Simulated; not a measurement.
# Zr2B3: one candidate structure, part 2 of 2

Where does Zr2B3 go from the start given, Ga3Ni2 type (P-3m1, No. 164)?

DFT r2SCAN, scalar-relativistic, plane waves, PAW. Earlier steps stand in the parts before.

**4. Full relaxation**

Input file input.yaml:

```yaml
crystal:
  lattice:
    - [3.9727677976, 0.0, 0.0]
    - [-1.9863838988, 3.440517836, 0.0]
    - [0.0, 0.0, 4.9810707341]
  atoms:
    - { symbol: Zr, position: [0.3333333333, 0.6666666667, 0.2475107105] }
    - { symbol: Zr, position: [0.6666666667, 0.3333333333, 0.7524892895] }
    - { symbol: B, position: [0.0, 0.0, 0.0] }
    - { symbol: B, position: [0.3333333333, 0.6666666667, 0.7359813452] }
    - { symbol: B, position: [0.6666666667, 0.3333333333, 0.2640186548] }
basis:
  ecutwfc: 500
kpoints:
  mp_grid: { grid: [12, 12, 8] }
hamiltonian:
  xc: r2scan
scf:
  occupations: { method: gaussian, width: 0.1 }
output:
  forces: true
  stress: true
  eigenvalues: true
  write_density: true
  write_potential: true
  elf: true
  volumetric_format: npy
relax:
  adjacent_minimum: "off"
  f_tol: 0.01
  max_steps: 80
  cell: { stress_tol: 0.05 }
```

Launch:

```console
> dft run input.yaml --threads 1 --pin off --max-ram 2560MiB --backend cpu --events-out ev --progress --plain --runs-dir out
```

What it wrote:

```text
Warning: RAYON_NUM_THREADS=1 ignored (pool sized by the plan → 1); use --threads N
Engine: dft, x86_64-unknown-linux-gnu
Pseudopotentials: kind: paw
Pseudopotential: Zr, paw, valence charge 12, recommended cutoff 500 eV (meta_gga), Zr.paw
Pseudopotential: B, paw, valence charge 3, recommended cutoff 500 eV (meta_gga), B.paw
Functional definition: r2SCAN
  parameter k0 = 0.174
  parameter k1 = 0.065
  parameter a1 = 4.9479
  exchange = r2scan_x(k0 = k0, k1 = k1, a1 = a1)
  correlation = r2scan_c
Crystal: 5 atoms, lattice volume = 68.083 Å³
Basis set: ecut = 500 eV, 1729 PW (Γ), exchange–correlation on 120×120×160 points (64 copies of the dense FFT grid, shifted against one another)
Bands: 22, of which v1, the nominal top of the filled ones, is band 17 counted from 1 (16 counted from 0)
Symmetry: 12 space group operations
Space group: P-3m1 (ITA 164), of the structure as read, at distance tolerance 4.1e-5 Å
k-points: 131 of 1152
Non-local potential: Zr, projectors of the file, l = 0: 3, l = 1: 2, l = 2: 2, l = 3: 2
Non-local potential: B, projectors of the file, l = 0: 2, l = 1: 2, l = 2: 1
PAW form: soft (Blöchl's): semilocal exchange-correlation on the pseudo side does not see the compensation charge
PAW frozen core: Zr, regenerated for the run's functional (the file was generated under x = pbe(κ = 0.804, μ = 0.2195149727645171), c = pbe(β = 0.06672455060314922))
PAW frozen core: B, regenerated for the run's functional (the file was generated under x = pbe(κ = 0.804, μ = 0.2195149727645171), c = pbe(β = 0.06672455060314922))
PAW one-centre angular grid: Zr, 590 points (default); XC on 160 Gauss nodes
PAW one-centre angular grid: B, 302 points (default); XC on 160 Gauss nodes
Initial density: superposition of atomic densities (neutral atoms: chi_scale 0, normalization atom), corrected by the library's trained network
Initial wavefunctions: pseudopotential atomic-orbital guess
Functional: x = r2scan, c = r2scan; τ floored in thin density (d = 2e-4 eV/Å³)
SCF iter   1: F=—  HF=-8858.793783 eV  |F-HF|=—  |Δ(HF+E_count)|=         —  Δρ=9.42e-3  dr2=1.03e-1  dr2_τ=1.99e-1  ethr=1.77e-3  ⟨swp⟩=4.4  Hψ=13217  notcnv=0
preconditioner: auto → Kerker (q_TF=auto, 2.418 Å⁻¹)  [metal: Δε(μ)=0.014 eV  Ē_g=6.378 eV  σ=0.100 eV  W_gap=0.08  n_scr=20 (ndim 8)  ℏωp=18.6 eV  f_vac=0.000  D(μ)=1.37/eV (n_scr^D=8)]
SCF iter   2: F=—  HF=-8858.876681 eV  |F-HF|=—  |Δ(HF+E_count)|=   8.29e-2  Δρ=5.50e-3  dr2=2.78e-2  dr2_τ=5.28e-4  ethr=3.11e-4  ⟨swp⟩=2.0  Hψ=5617  notcnv=0  defer=118
SCF iter   3: F=—  HF=-8858.875480 eV  |F-HF|=—  |Δ(HF+E_count)|=   1.20e-3  Δρ=1.09e-3  dr2=1.15e-3  dr2_τ=1.79e-4  ethr=8.44e-5  ⟨swp⟩=2.6  Hψ=4366  notcnv=0  defer=118
SCF iter   4: F=—  HF=-8858.875675 eV  |F-HF|=—  |Δ(HF+E_count)|=   1.95e-4  Δρ=3.35e-4  dr2=1.38e-4  dr2_τ=1.01e-5  ethr=3.50e-6  ⟨swp⟩=2.1  Hψ=3842  notcnv=0  defer=118
SCF iter   5: F=—  HF=-8858.875699 eV  |F-HF|=—  |Δ(HF+E_count)|=   2.33e-5  Δρ=1.03e-4  dr2=9.24e-6  dr2_τ=2.36e-7  ethr=4.19e-7  ⟨swp⟩=2.3  Hψ=4041  notcnv=0  defer=118
SCF iter   6: F=—  HF=-8858.875700 eV  |F-HF|=—  |Δ(HF+E_count)|=   1.19e-6  Δρ=2.34e-5  dr2=5.82e-7  dr2_τ=1.22e-8  ethr=2.80e-8  ⟨swp⟩=2.2  Hψ=4099  notcnv=0  defer=118
SCF iter   7: F=-8858.875700 eV  HF=-8858.875700 eV  |F-HF|=4.69e-9  |Δ(HF+E_count)|=   1.68e-7  Δρ=6.60e-6  dr2=5.04e-8  dr2_τ=1.51e-9  ethr=3.03e-10  ⟨swp⟩=13.6  Hψ=21402  notcnv=0
SCF 1 converged in 7 iterations: F = -8858.875700 eV  dr2 = 5.04e-8
relax step   1: F+E_penalty+E_count = -8858.87569995 eV  Δ(F+E_penalty+E_count) = +0.000e0 eV  max|allowed force component| = 5.931e-2 eV/Å  Δτ_max = 0.0000 Å  P = +0.222 GPa  Ω = 68.083 Å³  (7 SCF iters, dr2 threshold 1.00e-7 eV, accepted)
Crystal: 5 atoms, lattice volume = 68.204 Å³
Initial density: handed on by an earlier stage of this run
Initial wavefunctions: those handed on with the density
iter 1 solved again at ethr=1.54e-6 eV; its pass at ethr=3.10e-3 eV (dr2=5.08e-4 eV) is discarded
SCF iter   1: F=—  HF=-8858.875538 eV  |F-HF|=—  |Δ(HF+E_count)|=         —  Δρ=7.07e-4  dr2=5.08e-4  dr2_τ=1.61e-3  ethr=1.54e-6  ⟨swp⟩=2.4  Hψ=15408  notcnv=0
preconditioner: auto → Kerker (q_TF=auto, 2.417 Å⁻¹)  [metal: Δε(μ)=0.067 eV  Ē_g=6.351 eV  σ=0.100 eV  W_gap=0.35  n_scr=20 (ndim 8)  ℏωp=18.5 eV  f_vac=0.000  D(μ)=1.29/eV (n_scr^D=8)]
SCF iter   2: F=—  HF=-8858.876213 eV  |F-HF|=—  |Δ(HF+E_count)|=   6.75e-4  Δρ=3.84e-4  dr2=1.40e-4  dr2_τ=4.08e-6  ethr=1.54e-6  ⟨swp⟩=2.8  Hψ=5101  notcnv=0
SCF iter   3: F=—  HF=-8858.876206 eV  |F-HF|=—  |Δ(HF+E_count)|=   6.16e-6  Δρ=1.04e-4  dr2=1.34e-5  dr2_τ=5.27e-7  ethr=4.25e-7  ⟨swp⟩=2.1  Hψ=3913  notcnv=0
SCF iter   4: F=—  HF=-8858.876208 eV  |F-HF|=—  |Δ(HF+E_count)|=   1.19e-6  Δρ=2.39e-5  dr2=4.52e-7  dr2_τ=7.26e-8  ethr=4.05e-8  ⟨swp⟩=2.0  Hψ=4098  notcnv=0
SCF iter   5: F=-8858.876208 eV  HF=-8858.876208 eV  |F-HF|=1.67e-8  |Δ(HF+E_count)|=   2.14e-7  Δρ=8.43e-6  dr2=4.12e-8  dr2_τ=1.13e-9  ethr=9.96e-10  ⟨swp⟩=10.0  Hψ=20929  notcnv=0
SCF 2 converged in 5 iterations: F = -8858.876208 eV  dr2 = 4.12e-8
relax step   2: F+E_penalty+E_count = -8858.87620784 eV  Δ(F+E_penalty+E_count) = -5.079e-4 eV  max|allowed force component| = 1.729e-2 eV/Å  Δτ_max = 0.0111 Å  P = -0.129 GPa  Ω = 68.204 Å³  energy of the carried Pulay correction = -5.163e-5 eV  (5 SCF iters, dr2 threshold 3.29e-7 eV, accepted)
Crystal: 5 atoms, lattice volume = 68.158 Å³
iter 1 solved again at ethr=2.77e-7 eV; its pass at ethr=3.10e-3 eV (dr2=9.13e-5 eV) is discarded
SCF iter   1: F=—  HF=-8858.876072 eV  |F-HF|=—  |Δ(HF+E_count)|=         —  Δρ=2.37e-4  dr2=7.78e-5  dr2_τ=4.96e-4  ethr=2.77e-7  ⟨swp⟩=2.0  Hψ=14619  notcnv=0
preconditioner: auto → Kerker (q_TF=auto, 2.418 Å⁻¹)  [metal: Δε(μ)=0.068 eV  Ē_g=6.353 eV  σ=0.100 eV  W_gap=0.36  n_scr=20 (ndim 8)  ℏωp=18.5 eV  f_vac=0.000  D(μ)=1.30/eV (n_scr^D=8)]
SCF iter   2: F=—  HF=-8858.876322 eV  |F-HF|=—  |Δ(HF+E_count)|=   2.50e-4  Δρ=1.21e-4  dr2=1.58e-5  dr2_τ=4.20e-7  ethr=2.36e-7  ⟨swp⟩=2.0  Hψ=5017  notcnv=0
SCF iter   3: F=—  HF=-8858.876321 eV  |F-HF|=—  |Δ(HF+E_count)|=   1.64e-6  Δρ=3.04e-5  dr2=8.37e-7  dr2_τ=4.64e-8  ethr=4.77e-8  ⟨swp⟩=2.0  Hψ=3663  notcnv=0
SCF iter   4: F=—  HF=-8858.876321 eV  |F-HF|=—  |Δ(HF+E_count)|=   2.04e-8  Δρ=1.04e-5  dr2=1.56e-7  dr2_τ=6.31e-9  ethr=3.60e-10  ⟨swp⟩=9.7  Hψ=18998  notcnv=0
SCF iter   5: F=-8858.876321 eV  HF=-8858.876321 eV  |F-HF|=4.18e-11  |Δ(HF+E_count)|=   2.26e-9  Δρ=3.00e-6  dr2=9.93e-9  dr2_τ=2.86e-10  ethr=3.60e-10  ⟨swp⟩=9.0  Hψ=18644  notcnv=0
SCF 3 converged in 5 iterations: F = -8858.876321 eV  dr2 = 9.93e-9
relax step   3: F+E_penalty+E_count = -8858.87632070 eV  Δ(F+E_penalty+E_count) = -1.129e-4 eV  max|allowed force component| = 1.293e-2 eV/Å  Δτ_max = 0.0024 Å  P = -0.001 GPa  Ω = 68.158 Å³  energy of the carried Pulay correction = -3.196e-5 eV  (5 SCF iters, dr2 threshold 1.19e-7 eV, accepted)
Crystal: 5 atoms, lattice volume = 68.155 Å³
iter 1 solved again at ethr=9.02e-8 eV; its pass at ethr=3.10e-3 eV (dr2=2.98e-5 eV) is discarded
SCF iter   1: F=—  HF=-8858.876288 eV  |F-HF|=—  |Δ(HF+E_count)|=         —  Δρ=1.26e-4  dr2=2.77e-5  dr2_τ=8.69e-5  ethr=9.02e-8  ⟨swp⟩=1.7  Hψ=13592  notcnv=0
preconditioner: auto → Kerker (q_TF=auto, 2.418 Å⁻¹)  [metal: Δε(μ)=0.068 eV  Ē_g=6.353 eV  σ=0.100 eV  W_gap=0.36  n_scr=20 (ndim 8)  ℏωp=18.5 eV  f_vac=0.000  D(μ)=1.31/eV (n_scr^D=8)]
SCF iter   2: F=—  HF=-8858.876330 eV  |F-HF|=—  |Δ(HF+E_count)|=   4.26e-5  Δρ=7.16e-5  dr2=8.70e-6  dr2_τ=6.10e-8  ethr=8.39e-8  ⟨swp⟩=2.1  Hψ=4551  notcnv=0
SCF iter   3: F=—  HF=-8858.876329 eV  |F-HF|=—  |Δ(HF+E_count)|=   1.82e-6  Δρ=1.40e-5  dr2=3.16e-7  dr2_τ=1.20e-8  ethr=2.64e-8  ⟨swp⟩=2.0  Hψ=3778  notcnv=0
SCF iter   4: F=—  HF=-8858.876329 eV  |F-HF|=—  |Δ(HF+E_count)|=   1.18e-8  Δρ=6.34e-6  dr2=5.50e-8  dr2_τ=1.82e-9  ethr=9.58e-10  ⟨swp⟩=2.0  Hψ=3848  notcnv=0
SCF iter   5: F=-8858.876329 eV  HF=-8858.876329 eV  |F-HF|=1.80e-10  |Δ(HF+E_count)|=  1.55e-10  Δρ=2.85e-6  dr2=6.58e-9  dr2_τ=2.33e-10  ethr=3.16e-11  ⟨swp⟩=8.0  Hψ=16318  notcnv=0
SCF 4 converged in 5 iterations: F = -8858.876329 eV  dr2 = 6.58e-9
relax step   4: F+E_penalty+E_count = -8858.87632860 eV  Δ(F+E_penalty+E_count) = -7.900e-6 eV  max|allowed force component| = 5.063e-3 eV/Å  Δτ_max = 0.0008 Å  P = -0.003 GPa  Ω = 68.155 Å³  energy of the carried Pulay correction = -3.076e-5 eV  (5 SCF iters, dr2 threshold 1.04e-8 eV, accepted)
Initial wavefunctions: pseudopotential atomic-orbital guess (no wavefunctions were taken with the density)
iter 1 solved again at ethr=2.27e-8 eV; its pass at ethr=3.10e-3 eV (dr2=7.49e-6 eV) is discarded
SCF iter   1: F=—  HF=-8858.876356 eV  |F-HF|=—  |Δ(HF+E_count)|=         —  Δρ=1.10e-5  dr2=9.06e-9  dr2_τ=9.47e-9  ethr=2.27e-8  ⟨swp⟩=3.5  Hψ=21935  notcnv=0
SCF iter   2: F=—  HF=-8858.876356 eV  |F-HF|=—  |Δ(HF+E_count)|=   1.97e-7  Δρ=5.80e-6  dr2=4.19e-9  dr2_τ=6.48e-9  ethr=2.75e-11  ⟨swp⟩=2.7  Hψ=5305  notcnv=0
SCF iter   3: F=—  HF=-8858.876356 eV  |F-HF|=—  |Δ(HF+E_count)|=   1.40e-7  Δρ=9.70e-7  dr2=5.27e-10  dr2_τ=1.64e-10  ethr=1.27e-11  ⟨swp⟩=2.0  Hψ=3971  notcnv=0
SCF iter   4: F=—  HF=-8858.876356 eV  |F-HF|=—  |Δ(HF+E_count)|=   2.48e-9  Δρ=3.06e-7  dr2=5.27e-11  dr2_τ=1.36e-11  ethr=1.60e-12  ⟨swp⟩=2.2  Hψ=3926  notcnv=0
SCF iter   5: F=-8858.876356 eV  HF=-8858.876356 eV  |F-HF|=5.46e-12  |Δ(HF+E_count)|=  2.73e-10  Δρ=4.99e-8  dr2=2.28e-12  dr2_τ=1.61e-13  ethr=1.00e-12  ⟨swp⟩=6.3  Hψ=12556  notcnv=0
SCF 5 converged in 5 iterations: F = -8858.876356 eV  dr2 = 2.28e-12
relax step   5: F+E_penalty+E_count = -8858.87635633 eV  Δ(F+E_penalty+E_count) = -2.773e-5 eV  max|allowed force component| = 5.103e-3 eV/Å  Δτ_max = 0.0000 Å  P = -0.003 GPa  Ω = 68.155 Å³  stress off target by 1.94e-2 GPa  SCF on the basis re-selected at this cell (its energy is not comparable with the rows above)  (5 SCF iters)
basis re-selected at this cell: Δ(F+E_penalty+E_count) = -2.773e-5 eV, ΔP = +0.000 GPa vs the last step (what re-selecting the basis moved, of the pressure what is left beyond the Pulay correction that the steps carried, after the strain that the cell walked since its last selection, with what the two solves' SCF thresholds leave and, on support functions, any second-order correction that the steps lacked; it is no measure of the basis error at this ecutwfc). This SCF's stress stands 1.94e-2 GPa from its target on what of the cell is left free (relax.cell.stress_tol is 5.00e-2 GPa) and its largest allowed force component is 5.10e-3 eV/Å (relax.f_tol is 1.00e-2 eV/Å): within both
SCF converged after 5 iterations
Free energy (F): -8858.876356 eV
Harris-Foulkes:  -8858.876356 eV  (|F-HF|=5.46e-12)
Internal energy: -8858.869818 eV  (E = F + TS)
E sigma→0 (E₀):  -8858.873087 eV
Entropy (-TS):   -0.006539 eV (-1.308 meV/atom)
Fermi energy:    12.511682 eV
--- Per-component energies (eV) ---
  E_band       = -192.121175
  E_kinetic    = 800.870707
  E_local      = -1408.840843  (includes V_loc(G=0)·N_el)
  E_nonlocal   = 194.535545
  E_hartree    = 451.434458
  E_xc         = -403.321753
  E_vxc        = -542.444969  (∫ρ·V_xc dr)
  E_paw        = -6181.472507  (= ΣΔE_a)
  E_vpaw       = -169.498982  (= ΣTr[D̂ρ^β])
  E_aug_tail   = 0.000014  (compensation charges beyond the density's cutoff)
  E_vtau       = 30.388411  (kinetic-family band-sum trace: ∫τ·v_τ [+ j·A + Jᵃ·Aᵃ] dr)
  E_ewald      = -2311.690629
  E_core_change = -0.384809  (= ΣΔE_core)
  E_smearing   = -0.006539  (= −TS)
  E_closure    = 0.000000  (closes the sum)
  Σ components = -8858.876356   (vs F -8858.876356, Δ=0.00e0)
--- Forces (eV/Å), atoms counted from 1 ---
  atom   1  Zr     0.00000000     0.00000000    -0.00510288
  atom   2  Zr    -0.00000000    -0.00000000     0.00510288
  atom   3  B      0.00000000     0.00000000     0.00000000
  atom   4  B     -0.00000000     0.00000000     0.00309470
  atom   5  B      0.00000000    -0.00000000    -0.00309470
  max |Σ_I F_I| component: 1.39e-17 eV/Å
--- Stress (GPa, compression-positive) ---
        0.005109       0.000000      -0.000000
       -0.000000       0.005109      -0.000000
       -0.000000      -0.000000      -0.019370
  P = ⅓ Tr σ = -0.0031 GPa (-0.031 kbar)
--- Band table (eV; the first three rows and the last of 131) ---
  k-point 0: bands = ["-37.6560", "-37.5664", "-15.2898", "-15.1491", "-15.1491", "-14.9805", "-14.9805", "-14.7217", "1.6705", "4.6022", "8.3829", "8.5309", "8.5309", "9.9998", "9.9998", "12.6885", "12.9509", "12.9509", "13.6415", "14.1271", "14.1271", "15.0870"]
  k-point 1: bands = ["-37.6526", "-37.5698", "-15.2699", "-15.1427", "-15.1427", "-14.9869", "-14.9869", "-14.7452", "1.7614", "4.5874", "8.3683", "8.4766", "8.4766", "9.9428", "9.9428", "12.4699", "13.0460", "13.1015", "13.1015", "14.3398", "14.3398", "14.3925"]
  k-point 2: bands = ["-37.6431", "-37.5795", "-15.2127", "-15.1244", "-15.1244", "-15.0051", "-15.0051", "-14.8107", "2.0077", "4.5095", "8.3599", "8.3599", "8.4070", "9.7997", "9.7997", "11.5198", "12.4527", "13.5791", "13.5791", "14.3440", "14.8271", "14.8271"]
  k-point 130: bands = ["-37.6022", "-37.6022", "-15.3450", "-15.3450", "-15.1908", "-15.1503", "-14.8212", "-14.8212", "4.8993", "5.9071", "5.9071", "7.7604", "7.7604", "9.3513", "10.8504", "10.8504", "12.1622", "13.0268", "14.7967", "14.7967", "15.1595", "15.7513"]
--- Relaxed structure (4 steps of the walk, 4 accepted, 1 SCFs on fresh bases) ---
  F+E_penalty+E_count = -8858.87635633 eV   max|allowed force component| = 5.103e-3 eV/Å   (the final SCF, on the basis selected at the relaxed cell)
  cell:  # Å, volume = 68.1549 Å³
    - [3.9760751782139585, -7.050127015043088e-33, 1.963573581709121e-33]
    - [-1.9880375891069793, 3.443382111690027, 2.819524614609431e-20]
    - [5.05112853099997e-33, 4.082016780972601e-20, 4.978026954353144]
  atoms:
    - { symbol: Zr, position: [0.3333333333333333, 0.6666666666666666, 0.24792962358539533] }
    - { symbol: Zr, position: [0.6666666666666665, 0.3333333333333333, 0.7520703764146047] }
    - { symbol: B, position: [-4.4645359083797865e-35, 1.029177181631364e-35, -1.7413158420949868e-20] }
    - { symbol: B, position: [0.3333333333333333, 0.6666666666666666, 0.7377067250945404] }
    - { symbol: B, position: [0.6666666666666665, 0.3333333333333333, 0.26229327490545956] }
```

Wall time 4.2 min (1 thread of an x86-64 CPU, shared host); peak memory 0.69 GiB.

Step by step:

```
step  E - E(step 1) (eV/cell)  largest force component (eV/Å)  pressure (GPa)  volume (Å³)
   1                   0.0000                          0.0593            0.22        68.08
   2                  -0.0005                          0.0173           -0.13        68.20
   3                  -0.0006                          0.0129            0.00        68.16
   4                  -0.0006                          0.0051            0.00        68.15
   5                  -0.0007                          0.0051            0.00        68.15
```

Step 1 is the start. Step 5 repeats the geometry before it on a plane-wave basis chosen anew for that cell, so its energy need not be comparable with the rows above.

|  | before | after | change |
| --- | --- | --- | --- |
| a (Å) | 3.973 | 3.976 | +0.1 % |
| b (Å) | 3.973 | 3.976 | +0.1 % |
| c (Å) | 4.981 | 4.978 | -0.1 % |
| volume (Å³/atom) | 13.62 | 13.63 | +0.1 % |
| shortest distance (Å) | 2.295 | 2.297 | +0.1 % |
| space group (0.01 Å) | P-3m1 | P-3m1 | same |

Forces and stress were held to the start's 12 operations: a distortion of lower symmetry was not tested.

Density in a lattice plane of the grid's cell (edges 3.98 and 4.98 Å, at 0.333 of the third edge), which holds Zr and B.

Values in e/Å³, 12 rows by 10 columns:
```
0.23 0.27 0.28 0.24 0.22 0.45 1.16 1.35 0.65 0.25
0.25 0.27 0.28 0.25 0.36 1.64 3.76 3.97 2.46 0.55
0.26 0.26 0.26 0.25 0.47 2.51 3.87 3.26 3.50 0.83
0.21 0.21 0.22 0.21 0.33 1.56 3.63 3.84 2.36 0.52
0.15 0.15 0.15 0.15 0.18 0.43 1.12 1.30 0.63 0.22
0.13 0.11 0.11 0.12 0.16 0.24 0.36 0.38 0.28 0.18
0.15 0.11 0.11 0.13 0.21 0.36 0.53 0.56 0.42 0.25
0.21 0.18 0.19 0.19 0.29 0.54 0.69 0.66 0.63 0.36
0.26 0.27 0.30 0.26 0.34 0.59 0.53 0.39 0.65 0.40
0.25 0.27 0.28 0.25 0.29 0.46 0.61 0.61 0.53 0.34
0.23 0.25 0.26 0.23 0.23 0.29 0.38 0.40 0.32 0.25
0.22 0.26 0.27 0.23 0.20 0.22 0.29 0.31 0.24 0.20
```
Columns run along the first of these edges and rows up along the second, over one cell in 10 and 12 even steps from the bottom left corner. Atoms in the plane (fractional): Zr at (0.67, 0.75), B at (0.67, 0.26).

ELF in the same plane.

Values, 12 rows by 10 columns:
```
0.35 0.60 0.63 0.46 0.14 0.22 0.60 0.66 0.36 0.12
0.24 0.60 0.64 0.38 0.16 0.70 0.75 0.69 0.79 0.28
0.21 0.60 0.64 0.35 0.24 0.79 0.40 0.15 0.79 0.45
0.22 0.60 0.64 0.38 0.17 0.69 0.76 0.70 0.78 0.29
0.27 0.52 0.55 0.38 0.13 0.23 0.53 0.58 0.34 0.12
0.28 0.25 0.24 0.27 0.32 0.32 0.32 0.33 0.32 0.32
0.27 0.07 0.06 0.17 0.54 0.76 0.78 0.77 0.78 0.65
0.22 0.08 0.08 0.14 0.56 0.76 0.43 0.31 0.71 0.70
0.21 0.13 0.16 0.16 0.51 0.67 0.08 0.02 0.52 0.66
0.24 0.14 0.15 0.19 0.47 0.71 0.50 0.41 0.68 0.61
0.35 0.28 0.27 0.31 0.44 0.59 0.65 0.66 0.63 0.50
0.43 0.52 0.53 0.46 0.32 0.19 0.18 0.18 0.18 0.27
```
Columns run along the first of these edges and rows up along the second, over one cell in 10 and 12 even steps from the bottom left corner. Atoms in the plane (fractional): Zr at (0.67, 0.75), B at (0.67, 0.26).

Both are smooth fields of the valence electrons: close to the nuclei they are not physical.

The highest ELF values outside the cores: 0.81 beside B, off the lines to its neighbours, 0.8 Å from B; 0.76 in the shell around B, 0.8 Å from B.

**5. Changing settings: occupations.method tetrahedron, width left out**

Input file input.yaml:

```yaml
crystal:
  lattice:
    - [3.9760751782, 0.0, 0.0]
    - [-1.9880375891, 3.4433821117, 0.0]
    - [0.0, 0.0, 4.9780269544]
  atoms:
    - { symbol: Zr, position: [0.3333333333, 0.6666666667, 0.2479296236] }
    - { symbol: Zr, position: [0.6666666667, 0.3333333333, 0.7520703764] }
    - { symbol: B, position: [0.0, 0.0, 0.0] }
    - { symbol: B, position: [0.3333333333, 0.6666666667, 0.7377067251] }
    - { symbol: B, position: [0.6666666667, 0.3333333333, 0.2622932749] }
basis:
  ecutwfc: 500
kpoints:
  mp_grid: { grid: [12, 12, 8] }
hamiltonian:
  xc: r2scan
scf:
  occupations: { method: tetrahedron }
output:
  forces: true
  eigenvalues: true
  stress: true
```

Launch:

```console
> dft run input.yaml --threads 1 --pin off --max-ram 2560MiB --backend cpu --events-out ev --progress --plain --runs-dir out
```

What it wrote (excerpt; [...] marks lines left out):

```text
Warning: output.forces, output.stress, relax.cell or npt_langevin: where a Kohn–Sham band that disperses or a degenerate level is filled in part under the method tetrahedron, the forces or the stress that this run publishes need not agree with its energy (scf.occupations.method in the [...]
Warning: RAYON_NUM_THREADS=1 ignored (pool sized by the plan → 1); use --threads N
[...]
[... 4 set-up lines as earlier in the session ...]
[...]
Crystal: 5 atoms, lattice volume = 68.155 Å³
Basis set: ecut = 500 eV, 1729 PW (Γ), exchange–correlation on 120×120×160 points (64 copies of the dense FFT grid, shifted against one another)
Bands: 22, of which v1, the nominal top of the filled ones, is band 17 counted from 1 (16 counted from 0)
[... 2 set-up lines as earlier in the session ...]
[...]
SCF iter   7: F=-8858.870269 eV  HF=-8858.870269 eV  |F-HF|=4.66e-9  |Δ(HF+E_count)|=   8.47e-7  Δρ=6.83e-6  dr2=5.36e-8  dr2_τ=1.95e-9  ethr=3.03e-10  ⟨swp⟩=7.3  Hψ=12330  notcnv=0
[...]
SCF converged after 7 iterations
Stability not checked: this state was not tested for a lower state beside it, because cold or Methfessel-Paxton smearing, or corrected tetrahedra, fill the levels in a way that the test cannot read (fill_not_monotonic; see scf.lower_state_search)
Free energy (F): -8858.870269 eV
[...]
E sigma→0 (E₀):  -8858.870269 eV
Fermi energy:    12.501558 eV
[...]
--- Forces (eV/Å), atoms counted from 1 ---
  atom   1  Zr     0.00000000    -0.00000000     0.00826914
  atom   2  Zr     0.00000000     0.00000000    -0.00826914
  atom   3  B     -0.00000000     0.00000000     0.00000000
  atom   4  B      0.00000000    -0.00000000    -0.00317928
  atom   5  B      0.00000000     0.00000000     0.00317928
[...]
--- Stress (GPa, compression-positive) ---
       -0.164694       0.000000       0.000000
       -0.000000      -0.164694      -0.000000
        0.000000      -0.000000       0.055322
  P = ⅓ Tr σ = -0.0914 GPa (-0.914 kbar)
--- Band table (eV; the first three rows and the last of 131) ---
[... band rows left out ...]
[...]
```

Run time: 47 s. Hardware: 1 thread of an x86-64 CPU, shared host; peak memory 0.66 GiB.

```tsv
run	ending	energy change	pressure (GPa)	gap (eV)	force (eV/Å)	cycles	time
step 4	converged	0	0.0	0.00	0.01	-	4.2 min
variant	converged	+0.6 meV/atom (σ→0)	-0.1	0.00	0.01	7	47 s
```

Changing the smearing moves the energy by +0.6 meV/atom (σ→0 values).

**6. Results**

The summary covers parts 1 to 2. Changes of volume or cell count from the first structure of part 1.

Formation energies count from the elements, computed with the same settings in runs not shown here.

```
                          quantity                                                                       value
                              cell  a = 3.976 Å, b = 3.976 Å, c = 4.978 Å, α = 90.00°, β = 90.00°, γ = 120.00°
                       space group                                                             P-3m1 (No. 164)
                            volume                                                               13.63 Å³/atom
                   gap on the mesh                                                                none (metal)
formation energy from the elements                                                              +0.167 eV/atom
```

The space group stayed P-3m1, and from the first guess the volume went from 9.97 to 13.63 Å³/atom. The formation energy of +0.17 eV/atom is positive, so the elements lie lower than this structure; another structure of the compound can lie lower.
